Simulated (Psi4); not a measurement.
# triplet GaH3: levels of theory compared

Aim: a comparison of 3 runs (U-wB97M-V/def2-TZVPPD, U-wB97X/def2-TZVPPD, UB2PLYP/def2-TZVPPD) of triplet GaH3. 

The calculation is run with Psi4 1.11.

**1. The structure to begin with**

GaH3 has 4 atoms, charge 0, and is taken as a triplet. SMILES of the parent species: `[GaH3]`. The shape is that of a PBE0-D4/def2-TZVP optimisation. That shape belongs to the parent species and isn't relaxed for this state.

Bond lengths: Ga1–H2 1.568 Å, Ga1–H3 1.568 Å, Ga1–H4 1.568 Å. Angles: H2–Ga1–H3 120.0°, H2–Ga1–H4 120.0°, H3–Ga1–H4 120.0°.

**2. The energy at U-wB97M-V/def2-TZVPPD (run 1)**

Input file job.in:

```
memory 2200 MB

molecule geom {
  0 3
  Ga
  H 1 1.568434
  H 1 1.568404 2 119.9994
  H 1 1.568358 3 120.00294 2 179.88964
  symmetry c1
  no_reorient
  no_com
}

set {
  basis                def2-TZVPPD
  reference            uks
  puream               true
  e_convergence        1e-09
  d_convergence        1e-08
  scf_type             pk
  dft_radial_points    99
  dft_spherical_points 590
  maxiter              100
}

e_tot, wfn = energy('wb97m-v', return_wfn=True)
```

The run is started by

```sh
$ psi4 job.in job.out -n 1
```

job.out:

```text
[...]
  Running in c1 symmetry.
[...]
  Nuclear repulsion =   31.962563877615406
[...]
  Multiplicity = 3
[...]
  Nalpha       = 18
  Nbeta        = 16
[...]
    Number of basis functions: 105
[...]
   @UKS iter   1: -1924.22843316375383   -1.35787e+00   3.16089e-02 DIIS/ADIIS
[...]
   @UKS iter  22: -1926.31470804933087   -3.64253e-10   6.27772e-09 DIIS
[...]
   @S^2 Observed:                2.004719377E+00
[...]
  @UKS Final Energy: -1926.31470804933087
   => Energetics <=
    Nuclear Repulsion Energy =             31.9625638776154055
    One-Electron Energy =               -2748.3700739075097772
    Two-Electron Energy =                 850.1860064288642889
    DFT Exchange-Correlation Energy =     -60.2356690320697155
    Empirical Dispersion Energy =           0.0000000000000000
    VV10 Nonlocal Energy =                  0.1424645837684354
    Total Energy =                      -1926.3147080493308749
[...]
 Multipole Moments:
 ------------------------------------------------------------------------------------
     Multipole            Electronic (a.u.)      Nuclear  (a.u.)        Total (a.u.)
 ------------------------------------------------------------------------------------
 L = 1.  Multiply by 2.5417464519 to convert [e a0] to [Debye]
 Dipole X            :          0.0014657           -0.0025892           -0.0011236
 Dipole Y            :          0.0000828            0.0000171            0.0000999
 Dipole Z            :          0.4918154            0.0001236            0.4919390
 Magnitude           :                                                    0.4919403
[...]
```

Wall time 79 s (1 thread of Intel Xeon 6975P-C (Granite Rapids), shared host); peak memory 1.1 GiB.

**3. Energy and forces at U-wB97X/def2-TZVPPD (run 2)**

Input file gah3.xyz:

```xyz
4
GaH3
Ga     0.013400    -0.014900    -0.004600
H      1.252400     0.343800     0.887700
H     -0.552100    -1.477800    -0.009700
H     -0.658400     1.088700    -0.893700
```

Input file run.py:

```python
import psi4

psi4.set_memory('2200 MB')
psi4.set_num_threads(1)
psi4.set_output_file('psi4.out', False)

with open('gah3.xyz') as f:
    atoms = ''.join(f.readlines()[2:])
m = psi4.geometry('0 3\n' + atoms + 'symmetry c1\nno_reorient\nno_com')

options = {'reference': 'uks', 'puream': True, 'e_convergence': 1e-09, 'd_convergence': 1e-08, 'scf_type': 'pk', 'dft_radial_points': 99, 'dft_spherical_points': 590, 'maxiter': 100}
psi4.set_options(options)

e, wfn = psi4.gradient("wb97x/def2-TZVPPD", return_wfn=True)
psi4.oeprop(wfn, "DIPOLE", "LOWDIN_CHARGES", "MULLIKEN_CHARGES", title="WB97X")
print('gradient / Eh bohr^-1')
print(e.np.round(6))
print(f'energy = {wfn.energy():.10f} Eh')
```

The run is started by

```sh
$ python run.py
```

psi4.out:

```text
[...]
  Running in c1 symmetry.
[...]
  Nuclear repulsion =   31.962558411197463
[...]
  Multiplicity = 3
[...]
  Nalpha       = 18
  Nbeta        = 16
[...]
    Number of basis functions: 105
[...]
   @UKS iter   1: -1924.37353729133883   -1.33259e+00   3.18613e-02 DIIS/ADIIS
[...]
   @UKS iter  25: -1926.47302096648764   -4.77485e-12   4.14094e-09 DIIS
[...]
   @S^2 Observed:                2.006971192E+00
[...]
  @UKS Final Energy: -1926.47302096648764
   => Energetics <=
    Nuclear Repulsion Energy =             31.9625584111974632
    One-Electron Energy =               -2748.3864093087831861
    Two-Electron Energy =                 849.6662117116316040
    DFT Exchange-Correlation Energy =     -59.7153817805333986
    Empirical Dispersion Energy =           0.0000000000000000
    VV10 Nonlocal Energy =                  0.0000000000000000
    Total Energy =                      -1926.4730209664876384
[...]
  -Total Gradient:
     Atom            X                  Y                   Z
    ------   -----------------  -----------------  -----------------
       1        0.044179936026     0.012733952705     0.031655892964
       2       -0.019892121777    -0.005729659782    -0.014252709453
       3       -0.012567083281     0.004497594344    -0.011531533749
       4       -0.011895446590    -0.011551860234    -0.005997934112
[...]
```

On the terminal:

```text
gradient / Eh bohr^-1
[[ 0.04418   0.012734  0.031656]
 [-0.019892 -0.00573  -0.014253]
 [-0.012567  0.004498 -0.011532]
 [-0.011895 -0.011552 -0.005998]]
energy = -1926.4730209665 Eh
```

It took 35 s on 1 thread of Intel Xeon 6975P-C (Granite Rapids), shared host; peak memory 1.2 GiB.

**4. The energy at UB2PLYP/def2-TZVPPD (density fitting for correlation) (run 3)**

Input file gah3.dat:

```
memory 2.2 GB

molecule molecule1 {
  0 3
  Ga     0.013400    -0.014900    -0.004600
  H      1.252400     0.343800     0.887700
  H     -0.552100    -1.477800    -0.009700
  H     -0.658400     1.088700    -0.893700
  symmetry c1
}

set {
  reference uks
  puream true
  e_convergence 1e-09
  d_convergence 1e-08
  scf_type pk
  dft_radial_points 99
  dft_spherical_points 590
  num_frozen_docc 9
  maxiter 100
}

energy_value, wavefunction = energy("b2plyp/def2-TZVPPD", return_wfn=True)
```

The run is started by

```sh
$ psi4 -n 1 gah3.dat gah3.out
```

gah3.out:

```text
[...]
  Running in c1 symmetry.
[...]
  Nuclear repulsion =   31.962558411197463
[...]
  Multiplicity = 3
[...]
  Nalpha       = 18
  Nbeta        = 16
[...]
    Number of basis functions: 105
[...]
   @UKS iter   1: -1923.96763317179989   -1.53005e+00   3.10160e-02 DIIS/ADIIS
[...]
   @UKS iter  23: -1925.98471558935762   -3.18323e-12   6.50764e-10 DIIS
[...]
   @S^2 Observed:                2.008179604E+00
[...]
  @UKS Final Energy: -1925.98471558935762
   => Energetics <=
    Nuclear Repulsion Energy =             31.9625584111974632
    One-Electron Energy =               -2748.9502892728878578
    Two-Electron Energy =                 827.1968831457793385
    DFT Exchange-Correlation Energy =     -36.1938678734464574
    Empirical Dispersion Energy =           0.0000000000000000
    VV10 Nonlocal Energy =                  0.0000000000000000
    Total Energy =                      -1925.9847155893576200
[...]
 Multipole Moments:
 ------------------------------------------------------------------------------------
     Multipole            Electronic (a.u.)      Nuclear  (a.u.)        Total (a.u.)
 ------------------------------------------------------------------------------------
 L = 1.  Multiply by 2.5417464519 to convert [e a0] to [Debye]
 Dipole X            :          0.4587680            0.0016826            0.4604506
 Dipole Y            :          0.1332869           -0.0005938            0.1326931
 Dipole Z            :          0.3316040           -0.0018805            0.3297235
 Magnitude           :                                                    0.5816698
[...]
```

Run time: 20 s. Hardware: 1 thread of Intel Xeon 6975P-C (Granite Rapids), shared host; peak memory 1.1 GiB.

**5. All runs side by side**

| run | level | task | frozen core orbitals | energy (Eh) | dipole moment (D) | HOMO energy (eV) | LUMO energy (eV) | wall time |
| --- | --- | --- | --- | --- | --- | --- | --- | --- |
| 1 | U-wB97M-V/def2-TZVPPD | energy | 0 | -1926.314708 | 1.25 | -5.99 | -5.22 | 79 s |
| 2 | U-wB97X/def2-TZVPPD | gradient | 0 | -1926.473021 | 1.34 | -5.97 | -5.30 | 35 s |
| 3 | UB2PLYP/def2-TZVPPD (density fitting for correlation) | energy | 9 | -1926.067328 | – | -4.76 | – | 20 s |

**6. What came out**

| quantity | value |
| --- | --- |
| run 3: total energy | -1926.06733 Eh |
| run 3: HOMO energy (SCF part's orbitals) (highest over α and β) | -4.76 eV |
| run 3: ⟨S²⟩ | 2.008 |

**Reading.** Totals of different functionals can't be ranked against each other. All runs together took 2.2 min, the longest 79 s.
